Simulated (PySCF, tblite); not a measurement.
# C3H9BrSi3: geometry, infrared bands and NMR shifts

Wanted: the infrared bands and NMR shifts of C3H9BrSi3 (`[SiH3]C1([SiH3])C=C(Br)[SiH2]1`), by calculation.

Computed with tblite 0.8.0 and PySCF 2.14.0, with density-fitted response routines of our own, on a single molecule in the gas phase. Atoms count from 0, in the outputs and in this text.

**1. The molecule as given**

16 atoms, charge 0, multiplicity 1; geometry from: force field or distance geometry start.

Bonds of the start (Å): Si0–C1 1.84, C1–Si2 1.86, C1–C3 1.50, C3–C4 1.36, C4–Br5 1.94, C4–Si6 1.82, Si6–C1 1.82, Si0–H7 1.46, Si0–H8 1.48, Si0–H9 1.47, Si2–H10 1.46, Si2–H11 1.45, Si2–H12 1.48, C3–H13 1.08, Si6–H14 1.47, Si6–H15 1.47.

**2. Relaxing the molecule with GFN2-xTB**

What the job is given:

```
{"job": {"kind": "relax", "xc": "GFN2-xTB", "basis": "xTB"}, "charge": 0, "multiplicity": 1}
Si    -0.810100     1.738600    -0.015000
C      0.127100     0.155500     0.064000
Si     1.956600     0.289900     0.358600
C     -0.105500    -0.615800    -1.199900
C     -0.814400    -1.686500    -0.745700
Br    -1.596500    -3.243200    -1.592400
Si    -0.788800    -1.124800     0.981700
H     -1.322900     1.895700    -1.375500
H     -2.005800     1.692900     0.855900
H      0.023500     2.880800     0.384200
H      2.568900    -0.971000    -0.064600
H      2.249800     0.658100     1.729000
H      2.467800     1.346500    -0.536700
H      0.214300    -0.396300    -2.209200
H     -2.104400    -0.631400     1.418200
H     -0.067000    -1.980000     1.936000
```

On the command line:

```console
> OMP_NUM_THREADS=1 python probes_run.py task.json out
```

One launch serves the whole session: the jobs run in the order shown.

Output:

```text
step      E/eV     max force
  0    -549.60900    3.656
  1    -549.83967    0.877
  2    -549.89094    0.626
  3    -549.92591    0.437
  4    -549.95102    0.351
  5    -549.97541    0.343
  6    -549.99797    0.385
  7    -550.02140    0.392
  8    -550.04169    0.347
  9    -550.05776    0.256
 10    -550.06554    0.218
 11    -550.06890    0.126
 12    -550.07129    0.130
 13    -550.07342    0.113
 14    -550.07577    0.157
 15    -550.07811    0.177
 16    -550.08030    0.159
 17    -550.08213    0.096
 18    -550.08351    0.084
 19    -550.08456    0.083
 20    -550.08566    0.091
 21    -550.08719    0.125
 22    -550.08934    0.137
 23    -550.09177    0.149
 24    -550.09371    0.114
 25    -550.09477    0.104
 26    -550.09538    0.083
 27    -550.09594    0.079
 28    -550.09653    0.100
 29    -550.09711    0.081
 30    -550.09762    0.069
 31    -550.09805    0.060
 32    -550.09844    0.060
 33    -550.09885    0.060
 34    -550.09922    0.056
 35    -550.09946    0.040
 36    -550.09961    0.028
 37    -550.09976    0.032
 38    -550.10000    0.057
 39    -550.10036    0.070
 40    -550.10072    0.058
 41    -550.10098    0.033
 42    -550.10118    0.036
 43    -550.10148    0.061
 44    -550.10194    0.089
 45    -550.10254    0.092
 46    -550.10314    0.076
 47    -550.10372    0.096
 48    -550.10443    0.101
 49    -550.10534    0.089
 50    -550.10618    0.073
 51    -550.10665    0.043
 52    -550.10691    0.041
 53    -550.10722    0.055
 54    -550.10768    0.061
 55    -550.10826    0.073
 56    -550.10879    0.071
 57    -550.10923    0.059
 58    -550.10967    0.064
 59    -550.11034    0.071
 60    -550.11132    0.064
 61    -550.11264    0.090
 62    -550.11407    0.101
 63    -550.11563    0.172
 64    -550.11704    0.147
 65    -550.11890    0.076
 66    -550.11990    0.070
 67    -550.12101    0.078
 68    -550.12289    0.102
 69    -550.12508    0.107
 70    -550.12706    0.072
 71    -550.12849    0.079
 72    -550.12940    0.076
 73    -550.12999    0.121
 74    -550.13111    0.074
 75    -550.13254    0.076
 76    -550.13408    0.078
 77    -550.13497    0.072
 78    -550.13572    0.062
 79    -550.13639    0.056
 80    -550.13683    0.058
 81    -550.13736    0.062
 82    -550.13798    0.072
 83    -550.13889    0.106
 84    -550.14041    0.110
 85    -550.14189    0.081
 86    -550.14316    0.061
 87    -550.14399    0.119
 88    -550.14518    0.114
 89    -550.14651    0.070
 90    -550.14779    0.059
 91    -550.14858    0.066
 92    -550.14915    0.078
 93    -550.14992    0.076
 94    -550.15091    0.076
 95    -550.15214    0.071
 96    -550.15306    0.055
 97    -550.15358    0.060
 98    -550.15394    0.053
 99    -550.15445    0.049
100    -550.15555    0.071
101    -550.15675    0.075
102    -550.15794    0.065
103    -550.15866    0.061
104    -550.15910    0.052
105    -550.15949    0.054
106    -550.16031    0.078
107    -550.16140    0.116
108    -550.16240    0.112
109    -550.16294    0.063
110    -550.16311    0.043
111    -550.16333    0.027
112    -550.16344    0.026
113    -550.16369    0.036
114    -550.16404    0.057
115    -550.16455    0.069
116    -550.16504    0.055
117    -550.16535    0.031
118    -550.16552    0.027
119    -550.16568    0.027
120    -550.16587    0.031
121    -550.16602    0.022
122    -550.16612    0.020
123    -550.16621    0.025
124    -550.16632    0.030
125    -550.16647    0.035
126    -550.16667    0.036
127    -550.16680    0.027
128    -550.16690    0.021
129    -550.16697    0.019
130    -550.16703    0.016
131    -550.16707    0.011
132    -550.16709    0.010
```

Relaxation path: (not every step is listed)

| step | energy from step 0 (eV) | largest force (eV/Å) |
| --- | --- | --- |
| 0 | 0.0000 | 3.6563 |
| 1 | -0.2307 | 0.8771 |
| 2 | -0.2819 | 0.6263 |
| 3 | -0.3169 | 0.4374 |
| 4 | -0.3420 | 0.3506 |
| 5 | -0.3664 | 0.3434 |
| 6 | -0.3890 | 0.3854 |
| 7 | -0.4124 | 0.3921 |
| 8 | -0.4327 | 0.3466 |
| 19 | -0.4756 | 0.0833 |
| 30 | -0.4886 | 0.0688 |
| 41 | -0.4920 | 0.0326 |
| 52 | -0.4979 | 0.0409 |
| 63 | -0.5066 | 0.1718 |
| 74 | -0.5221 | 0.0736 |
| 85 | -0.5329 | 0.0812 |
| 96 | -0.5441 | 0.0553 |
| 107 | -0.5524 | 0.1157 |
| 118 | -0.5565 | 0.0271 |
| 127 | -0.5578 | 0.0274 |
| 128 | -0.5579 | 0.0208 |
| 129 | -0.5580 | 0.0186 |
| 130 | -0.5580 | 0.0163 |
| 131 | -0.5581 | 0.0106 |
| 132 | -0.5581 | 0.0095 |

Distances of close pairs at the start and the end, largest changes first:

| bond | before (Å) | after (Å) | change (Å) |
| --- | --- | --- | --- |
| C1–Si6 | 1.822 | 1.951 | +0.129 |
| C4–Si6 | 1.817 | 1.891 | +0.074 |
| Si0–C1 | 1.841 | 1.907 | +0.065 |
| C1–Si2 | 1.858 | 1.906 | +0.048 |
| C3–C4 | 1.362 | 1.335 | -0.027 |
| C4–Br5 | 1.937 | 1.912 | -0.025 |
| Si2–H11 | 1.449 | 1.464 | +0.015 |
| Si0–H8 | 1.480 | 1.465 | -0.015 |

The end geometry stands in the next job.

**3. Harmonic vibrations with GFN2-xTB**

What the job is given:

```
{"job": {"kind": "ir", "xc": "GFN2-xTB", "basis": "xTB"}, "charge": 0, "multiplicity": 1}
Si    -0.807498     1.833122    -0.043888
C      0.082340     0.147910     0.018585
Si     1.970842     0.338562     0.190283
C     -0.278961    -0.695028    -1.172579
C     -0.902192    -1.757665    -0.659016
Br    -1.638503    -3.234815    -1.623573
Si    -0.746817    -1.212685     1.144924
H     -0.317619     2.615078    -1.181608
H     -2.248658     1.618030    -0.198410
H     -0.544657     2.546896     1.206476
H      2.599087    -0.985373     0.191596
H      2.251970     1.024156     1.452623
H      2.500548     1.113581    -0.934517
H     -0.065949    -0.454205    -2.202456
H     -1.992448    -0.861258     1.820120
H      0.130915    -2.027362     1.980029
```

Output:

```text
mode    cm-1     km/mol
  1      57.9      0.28
  2     113.5      0.20
  3     115.2      0.22
  4     135.2      0.37
  5     149.7      0.25
  6     153.9      1.31
  7     224.1      3.16
  8     239.5      0.02
  9     300.4      0.07
 10     308.1      3.19
 11     416.1      3.36
 12     422.9      1.30
 13     492.2     18.09
 14     502.9     34.55
 15     510.7     20.07
 16     518.6      0.04
 17     538.1     19.62
 18     598.4    204.15
 19     604.1     88.54
 20     757.8    205.35
 21     763.6      2.19
 22     776.4    562.98
 23     779.0    330.74
 24     784.3     73.69
 25     788.7    133.45
 26     804.0    199.65
 27     808.7    412.71
 28     836.2    115.72
 29     892.3    118.16
 30     954.4    102.29
 31    1054.6    129.12
 32    1203.9     22.20
 33    1571.0      7.64
 34    2234.6     74.24
 35    2246.8     95.80
 36    2248.6    306.73
 37    2255.2    262.02
 38    2256.4    167.27
 39    2266.6    638.66
 40    2288.6    522.42
 41    2300.3    213.26
 42    3071.8     33.41
```

Which atoms move in the most intense modes:

| cm⁻¹ | km/mol | atoms |
| --- | --- | --- |
| 776 | 563.0 | H11 22 %, H10 21 %, H9 18 %, H8 18 % |
| 779 | 330.7 | H9 30 %, H11 23 %, H7 16 %, H12 16 % |
| 809 | 412.7 | C1 16 %, H8 11 %, H9 11 %, H11 10 % |
| 2249 | 306.7 | H8 50 %, H10 39 % |
| 2255 | 262.0 | H12 46 %, H11 19 %, H7 16 %, H10 11 % |
| 2267 | 638.7 | H9 54 %, H11 41 % |
| 2289 | 522.4 | H15 51 %, H14 40 % |
| 2300 | 213.3 | H14 54 %, H15 43 % |

**4. Shielding tensors: PBE0/pcSseg-1**

Same as in step 3 but for these lines:

```diff
@@ -1,2 +1,2 @@
-{"job": {"kind": "ir", "xc": "GFN2-xTB", "basis": "xTB"}, "charge": 0, "multiplicity": 1}
+{"job": {"kind": "nmr", "xc": "PBE0", "basis": "pcSseg-1"}, "charge": 0, "multiplicity": 1}
 Si    -0.807498     1.833122    -0.043888
```

Level: GIAO PBE0/pcSseg-1 NMR shielding, non-relativistic, gas phase.

Output:

```text
coarse grid: 64360 points
cycle   1  E = -3561.1438011523  dE = -6.345e-01  |g| = 7.549e-01  |ddm| = 3.914e+00
cycle   2  E = -3561.1245102103  dE =  1.929e-02  |g| = 5.527e-01  |ddm| = 7.625e-01
cycle   3  E = -3561.1600314754  dE = -3.552e-02  |g| = 2.773e-01  |ddm| = 7.689e-01
cycle   4  E = -3561.1808837671  dE = -2.085e-02  |g| = 4.777e-02  |ddm| = 3.485e-01
cycle   5  E = -3561.1812757530  dE = -3.920e-04  |g| = 2.286e-02  |ddm| = 5.711e-02
cycle   6  E = -3561.1814058685  dE = -1.301e-04  |g| = 3.811e-03  |ddm| = 2.258e-02
cycle   7  E = -3561.1814096790  dE = -3.810e-06  |g| = 1.285e-03  |ddm| = 5.485e-03
final grid: 130824 points
cycle   8  E = -3561.1814141290  dE =  2.836e-07  |g| = 1.759e-03  |ddm| = 3.859e-03
cycle   9  E = -3561.1814130782  dE =  1.051e-06  |g| = 2.668e-03  |ddm| = 4.225e-03
cycle  10  E = -3561.1814148931  dE = -1.815e-06  |g| = 3.277e-04  |ddm| = 2.650e-03
cycle  11  E = -3561.1814149196  dE = -2.652e-08  |g| = 3.562e-05  |ddm| = 2.814e-04
cycle  12  E = -3561.1814149200  dE = -3.593e-10  |g| = 6.679e-06  |ddm| = 5.620e-05
converged SCF energy = -3561.1814149200

GIAO shielding tensors (ppm)
atom      isotropic    diamagn.    paramagn.     s11        s22        s33       span
  0 Si     412.402     880.380    -467.978    364.949    401.550    470.707    105.758
  1 C      174.575     258.203     -83.627    155.467    170.254    198.005     42.538
  2 Si     412.795     880.358    -467.563    365.836    401.929    470.621    104.786
  3 C       19.666     256.584    -236.918    -92.787     35.939    115.848    208.635
  4 C       48.972     258.212    -209.240    -42.419     69.157    120.179    162.599
  5 Br    1994.263    3121.382   -1127.119   1382.838   1732.784   2867.167   1484.329
  6 Si     366.047     880.295    -514.248    331.008    341.942    425.191     94.183
  7 H       27.535      29.702      -2.168     24.057     25.795     32.752      8.695
  8 H       27.637      29.437      -1.800     24.009     26.508     32.393      8.384
  9 H       27.593      29.600      -2.006     24.249     25.364     33.167      8.919
 10 H       27.628      29.420      -1.792     24.000     26.475     32.410      8.411
 11 H       27.601      29.588      -1.987     24.257     25.381     33.164      8.907
 12 H       27.532      29.679      -2.147     24.034     25.804     32.758      8.724
 13 H       24.814      32.977      -8.163     23.448     23.504     27.490      4.042
 14 H       26.719      29.062      -2.343     23.950     25.043     31.165      7.215
 15 H       26.710      29.052      -2.342     23.951     25.036     31.143      7.192
```

Run time: 43 s. Hardware: 1 thread of Arm Neoverse V1, shared host; peak memory 1 GiB.

Shifts follow as δ = σ(reference) − σ, with reference shieldings (ppm) from runs at the same level and on the same kind of geometry: 1H TMS 31.72, 13C TMS 186.9, 29Si TMS 349.2, 79Br HBr 2622. The references are single molecules in the gas phase. Atoms listed in one row are averaged.

| atoms | environment | σ (ppm) | δ (ppm) | δ scaled to CDCl3 |
| --- | --- | --- | --- | --- |
| C3 | alkene CH | 19.7 | 167.3 | 161.3 |
| C4 | fully substituted alkene carbon | 49.0 | 138.0 | 117.9 |
| C1 | allylic fully substituted sp3 carbon bonded to 3 Si | 174.6 | 12.3 | 10.1 |
| H13 | hydrogen on an alkene CH | 24.81 | 6.90 | 6.61 |
| H14, H15 | hydrogen on a silicon bonded to 2 C, in a 4-membered ring | 26.71 | 5.00 | – |
| H7, H8, H9, H10, H11, H12 | hydrogen on a silicon bonded to C | 27.59 | 4.13 | – |
| Si6 | silicon bonded to 2 C, 2 H, in a 4-membered ring | 366.0 | -16.9 | – |
| Si0, Si2 | silicon bonded to C, 3 H | 412.6 | -63.4 | – |
| Br5 | bromine bonded to C | 1994 | 628 | – |

The scaled column applies a straight-line fit of computed shieldings to shifts measured in CDCl3, with any fitted terms for Cl, Br or S neighbours (root-mean-square error 0.16 ppm for H, 1.9 ppm for C).

Charges from the same density, by scheme (e):

| atoms | Mulliken | IAO | Hirshfeld | ESP fit |
| --- | --- | --- | --- | --- |
| Si0, Si2 | 0.55 | 0.59 | 0.30 | 0.32 |
| C1 | -1.05 | -0.72 | -0.22 | -0.34 |
| C3 | 0.02 | -0.13 | -0.04 | 0.05 |
| C4 | -0.30 | -0.35 | -0.11 | -0.38 |
| Br5 | -0.12 | -0.01 | -0.06 | -0.04 |
| Si6 | 0.77 | 0.76 | 0.36 | 0.59 |

Mayer bond orders: Si0–C1 0.84, C1–Si2 0.84, C1–C3 0.97, C3–C4 1.71, C4–Br5 0.99, C4–Si6 0.84, Si6–C1 0.84.

Ring of atoms C1, C3, C4, Si6: NICS(0) -2.2, NICS(1) -1.7, NICS(1)zz 3.9 ppm (means of both faces).

**5. What came out**

| quantity | value |
| --- | --- |
| strongest single infrared mode (GFN2-xTB) | 2267 cm⁻¹, 639 km/mol |
| zero-point energy (GFN2-xTB) | 57.7 kcal/mol |
| 13C shifts against TMS (PBE0/pcSseg-1) | 167.3, 138.0, 12.3 ppm |
| 1H shifts against TMS (PBE0/pcSseg-1, means over atoms taken as alike) | 6.90, 5.00, 4.13 ppm |
| 29Si shifts against TMS (PBE0/pcSseg-1, means over atoms taken as alike) | -16.9, -63.4 ppm |
| 79Br shifts against HBr (PBE0/pcSseg-1) | 628 ppm |

**Reading.** Relaxing lowered the energy by 0.558 eV in 132 steps; the close pair that moved most is C1–Si6, from 1.822 to 1.951 Å. No mode is imaginary among the 42: a minimum at this level. The strongest single mode, at 2267 cm⁻¹, moves mainly H9 and H11. GFN2-xTB is a fitted tight-binding method: band positions and strengths are rough. Its intensities can rank the bands wrongly. C4 stands next to heavy halogen, whose spin-orbit shielding this run leaves out, so the computed shift lies too far downfield, most of all for carbon beside Br or I. The most deshielded hydrogen is H13 (hydrogen on an alkene CH), at 6.90 ppm: attached to an sp2 carbon and in the plane of the double bond. At PBE0/pcSseg-1: The widest tensor belongs to Br5: span 1484 ppm, with a paramagnetic part of -1127 ppm. Spin-orbit coupling is left out, which matters for shieldings and couplings at and beside the heavy atoms.
